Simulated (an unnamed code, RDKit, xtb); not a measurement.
# Si4PNH12: ranking a sample of isomers, part 3 of 3

A sample of isomers of Si4PNH12 is drawn. Aim: find which of them has the lowest free energy at 298.15 K, then its properties. The sample is small against all isomers, and the most stable one of this formula need not be in it.

xtb, the unnamed code and PySCF; isolated molecules.

### 9 Last filter: a higher level

Each finalist gets a single point at CCSD(T)/def2-SVP + MP2/def2-TZVPP - MP2/def2-SVP.

c178d, CCSD(T)/def2-SVP:

Contents of input.yaml:

```yaml
crystal:
  periodic: [false, false, false]
  atoms:
    - {symbol: "N", position_ang: [1.477716, 1.720421, 0.802519]}
    - {symbol: P, position_ang: [2.568480, -0.748866, -1.296129]}
    - {symbol: Si, position_ang: [0.864538, -1.577041, -0.037507]}
    - {symbol: Si, position_ang: [2.883805, 1.153995, -0.094987]}
    - {symbol: Si, position_ang: [1.523208, 1.718299, 2.563751]}
    - {symbol: Si, position_ang: [0.103639, 2.407274, -0.057351]}
    - {symbol: H, position_ang: [0.470739, -2.903895, -0.591651]}
    - {symbol: H, position_ang: [1.368971, -1.759969, 1.352269]}
    - {symbol: H, position_ang: [-0.338534, -0.697901, -0.013870]}
    - {symbol: H, position_ang: [1.720462, -0.145714, -2.275084]}
    - {symbol: H, position_ang: [3.941242, 0.863622, 0.914140]}
    - {symbol: H, position_ang: [3.369378, 2.195897, -1.045118]}
    - {symbol: H, position_ang: [1.943478, 0.382542, 3.072063]}
    - {symbol: H, position_ang: [2.470804, 2.740037, 3.098012]}
    - {symbol: H, position_ang: [0.149979, 2.034406, 3.049691]}
    - {symbol: H, position_ang: [0.209019, 1.987255, -1.483801]}
    - {symbol: H, position_ang: [0.102341, 3.899198, -0.000332]}
    - {symbol: H, position_ang: [-1.175712, 1.914866, 0.523199]}
basis:
  gaussian: {orbitals: def2-SVP}
correlation: {method: ccsd_t, frozen_orbitals: {Si: 5, P: 5, H: 0, "N": 1}}
```

The run is started by

```console
$ dft run input.yaml --threads 4 --pin off --max-ram 7830MiB --events-out events.jsonl --progress --plain --runs-dir runs
```

Log, shortened:

```text
Warning: RAYON_NUM_THREADS=4 ignored (pool sized by the plan → 4); use --threads N
Functional definition: HF
  name "HF"
[...]
1579 factors; integrals over basis functions are off by at most 1.2e-3 eV
[...]
mean field -42380.74319242 eV, -1557.4635856218 hartree, gradient 1.0e-6 eV, S^2 0.000000; 0 other end points of the search recorded, 0 dependent functions left out
26 core orbitals not correlated: weight in the atoms' cores, before any rotation towards them, 1.000 or more for the frozen orbitals, at most 0.000 for the correlated occupied ones
reference -42380.74319242 eV, -1557.4635856218 hartree; 19, 19 occupied and 119, 119 virtual orbitals, 1579 factors
second order -18.95457653 eV of doubles, -0.00000000 eV of singles
cycle   1  -20.84640580 eV  change    -1.9e0 eV  update   1.2e-1
[...]
cycle   9  -21.75681046 eV  change   -5.8e-6 eV  update   1.6e-5
perturbative correction -0.64791426 eV, -0.0238104098 hartree
Total energy: -42403.14791713 eV, -1558.2869440685 hartree
```

Wall time 25 s (4 threads of Arm Neoverse V2, shared host); peak memory 1.4 GiB.

### 10 c178d at MP2/def2-TZVPP

input.yaml: that of step 9 with these lines changed.

```diff
@@ -22,3 +22,6 @@
 basis:
-  gaussian: {orbitals: def2-SVP}
-correlation: {method: ccsd_t, frozen_orbitals: {Si: 5, P: 5, H: 0, "N": 1}}
+  gaussian:
+    orbitals: def2-TZVPP
+correlation:
+  method: mp2
+  frozen_orbitals: {Si: 5, P: 5, H: 0, "N": 1}
```

The run is started by

```console
$ dft run input.yaml --threads 4 --pin off --max-ram 7830MiB --events-out events.jsonl --progress --plain --runs-dir runs
```

Log, shortened:

```text
Warning: RAYON_NUM_THREADS=4 ignored (pool sized by the plan → 4); use --threads N
[... 2 set-up lines as earlier in the session ...]
[...]
2314 factors; integrals over basis functions are off by at most 1.3e-3 eV
[...]
mean field -42397.10599759 eV, -1558.0649076208 hartree, gradient 1.8e-6 eV, S^2 0.000000; 0 other end points of the search recorded, 0 dependent functions left out
26 core orbitals not correlated: weight in the atoms' cores, before any rotation towards them, 1.000 or more for the frozen orbitals, at most 0.000 for the correlated occupied ones
reference -42397.10599759 eV, -1558.0649076208 hartree; 19, 19 occupied and 364, 364 virtual orbitals, 2314 factors
second order -23.90348048 eV of doubles, -0.00000000 eV of singles
Total energy: -42421.00947807 eV, -1558.9433443260 hartree
```

It took 12 s on 4 threads of Arm Neoverse V2, shared host; peak memory 1.8 GiB.

### 11 c577c at CCSD(T)/def2-SVP

Contents of input.yaml:

```yaml
crystal:
  periodic: [false, false, false]
  atoms:
    - {symbol: N, position_ang: [-0.645071, -1.288912, -0.416517]}
    - {symbol: P, position_ang: [2.664613, -1.632812, -1.181066]}
    - {symbol: Si, position_ang: [-0.693600, 0.267574, 0.396954]}
    - {symbol: Si, position_ang: [-1.886069, -1.726883, -1.585156]}
    - {symbol: Si, position_ang: [0.737611, -2.366065, -0.206439]}
    - {symbol: Si, position_ang: [1.211043, -2.782678, 2.063347]}
    - {symbol: H, position_ang: [-2.039319, 0.508750, 0.989690]}
    - {symbol: H, position_ang: [-0.377256, 1.399875, -0.522915]}
    - {symbol: H, position_ang: [0.330614, 0.237281, 1.480524]}
    - {symbol: H, position_ang: [-1.296850, -1.948646, -2.938618]}
    - {symbol: H, position_ang: [-2.858396, -0.598106, -1.654785]}
    - {symbol: H, position_ang: [-2.599524, -2.971983, -1.179266]}
    - {symbol: H, position_ang: [0.375632, -3.645068, -0.888993]}
    - {symbol: H, position_ang: [-0.058097, -2.854062, 2.846904]}
    - {symbol: H, position_ang: [1.937112, -4.081753, 2.186936]}
    - {symbol: H, position_ang: [2.069436, -1.703391, 2.633073]}
    - {symbol: H, position_ang: [2.597586, -0.361225, -0.529880]}
    - {symbol: H, position_ang: [2.005440, -1.170732, -2.363014]}
basis:
  gaussian:
    orbitals: def2-SVP
correlation:
  method: ccsd_t
  frozen_orbitals: {Si: 5, P: 5, H: 0, "N": 1}
```

The run is started by

```console
$ dft run input.yaml --threads 4 --pin off --max-ram 7830MiB --events-out events.jsonl --progress --plain --runs-dir runs
```

Log, shortened:

```text
Warning: RAYON_NUM_THREADS=4 ignored (pool sized by the plan → 4); use --threads N
[... 2 set-up lines as earlier in the session ...]
[...]
1581 factors; integrals over basis functions are off by at most 1.2e-3 eV
[...]
mean field -42380.45318621 eV, -1557.4529280905 hartree, gradient 1.4e-6 eV, S^2 0.000000; 0 other end points of the search recorded, 0 dependent functions left out
26 core orbitals not correlated: weight in the atoms' cores, before any rotation towards them, 1.000 or more for the frozen orbitals, at most 0.000 for the correlated occupied ones
reference -42380.45318621 eV, -1557.4529280905 hartree; 19, 19 occupied and 119, 119 virtual orbitals, 1581 factors
second order -18.91472693 eV of doubles, -0.00000000 eV of singles
cycle   1  -20.84812533 eV  change    -1.9e0 eV  update   1.2e-1
[...]
cycle   8  -21.77301316 eV  change   -4.1e-5 eV  update   4.7e-5
perturbative correction -0.64484039 eV, -0.0236974474 hartree
Total energy: -42402.87103977 eV, -1558.2767690133 hartree
```

Run time: 24 s. Hardware: 4 threads of Arm Neoverse V2, shared host; peak memory 1.4 GiB.

### 12 The ranking

Energies in kcal/mol from c178d; G adds the thermal terms to the CCSD(T)/def2-SVP + MP2/def2-TZVPP - MP2/def2-SVP energy. The columns left of the relaxed level are at the tight-binding geometries.

| label | SMILES | spin | GFN2-xTB | HF/STO-3G | r2SCAN-D4/def2-SVP | B3LYP-D3(BJ)/def2-SVP | HF/def2-SVP | MP2/def2-SVP | CCSD(T)/def2-SVP + MP2/def2-TZVPP - MP2/def2-SVP | G | share at equilibrium | T1 |
| --- | --- | --- | --- | --- | --- | --- | --- | --- | --- | --- | --- | --- |
| c178d | [SiH3][P@H][SiH2]N([SiH3])[SiH3] | singlet | 0.0 | 0.0 | 0.0 | 0.0 | 0.0 | 0.0 | 0.0 | 0.0 | 100.0 % | 0.012 |
| c577c | [SiH3]N([SiH3])[Si@H]([SiH3])P | singlet | 15.4 | 4.3 | 8.6 | 6.3 | 6.7 | 7.6 | 7.0 | 6.4 | < 0.1 % | 0.012 |
| c447a | [SiH3]N[SiH2][SiH2][P@H][SiH3] | singlet | 23.6 | 9.0 | 12.7 | 12.7 | 16.4 | 16.7 | 15.9 | 16.9 | < 0.1 % | 0.012 |

Lowest found: c178d, `[SiH3][P@H][SiH2]N([SiH3])[SiH3]`, a singlet. Some bond lengths: P2–Si3 2.275 Å, N1–Si4 1.762 Å, P2–Si4 2.272 Å, N1–Si5 1.762 Å, N1–Si6 1.760 Å, Si3–H7 1.491 Å, Si3–H8 1.490 Å, Si3–H9 1.490 Å, P2–H10 1.429 Å, Si4–H11 1.490 Å, Si4–H12 1.491 Å, Si5–H13 1.490 Å, Si5–H14 1.492 Å, Si5–H15 1.491 Å, Si6–H16 1.491 Å, Si6–H17 1.493 Å. Some angles: Si3–P2–Si4 96.7°, N1–Si4–P2 115.3°, Si4–N1–Si5 119.2°, Si4–N1–Si6 120.0°, Si5–N1–Si6 120.6°, P2–Si3–H7 108.4°, P2–Si3–H8 107.9°, P2–Si3–H9 113.5°, Si3–P2–H10 95.1°, Si4–P2–H10 95.2°.

```xyz
18

N     1.4777    1.7204    0.8025
P     2.5685   -0.7489   -1.2961
Si    0.8645   -1.5770   -0.0375
Si    2.8838    1.1540   -0.0950
Si    1.5232    1.7183    2.5638
Si    0.1036    2.4073   -0.0574
H     0.4707   -2.9039   -0.5917
H     1.3690   -1.7600    1.3523
H    -0.3385   -0.6979   -0.0139
H     1.7205   -0.1457   -2.2751
H     3.9412    0.8636    0.9141
H     3.3694    2.1959   -1.0451
H     1.9435    0.3825    3.0721
H     2.4708    2.7400    3.0980
H     0.1500    2.0344    3.0497
H     0.2090    1.9873   -1.4838
H     0.1023    3.8992   -0.0003
H    -1.1757    1.9149    0.5232
```

### 13 Results

This closing draws on all 3 parts.

```
                                 quantity                                                                    value
                   lowest structure found                                [SiH3][P@H][SiH2]N([SiH3])[SiH3], singlet
                            next finalist        [SiH3]N([SiH3])[Si@H]([SiH3])P, singlet, 6.4 kcal/mol higher in G
share at equilibrium, among the finalists                                                                  100.0 %
                                   funnel  24 starts, 23 minima at GFN2-xTB, 8 screening runs, 3 relaxed, 3 ranked
```

In words: The search ends on `[SiH3][P@H][SiH2]N([SiH3])[SiH3]`. The margin of 6.4 kcal/mol over the next finalist is beyond the usual error of the last level; it says nothing of structures that weren't ranked. GFN2-xTB, HF/STO-3G, r2SCAN-D4/def2-SVP, B3LYP-D3(BJ)/def2-SVP, HF/def2-SVP and MP2/def2-SVP already put its bonding pattern lowest among the structures in one piece. 5 minima inside the window were never screened. Lowest found is not proven lowest: the search is finite, and each finalist counts with one conformer. Only 6 drawn patterns were tried, so whole families of isomers are missing, and the result ranks this sample alone. The lowest isomer need not be the one that is made and kept in a bottle, which depends on barriers.
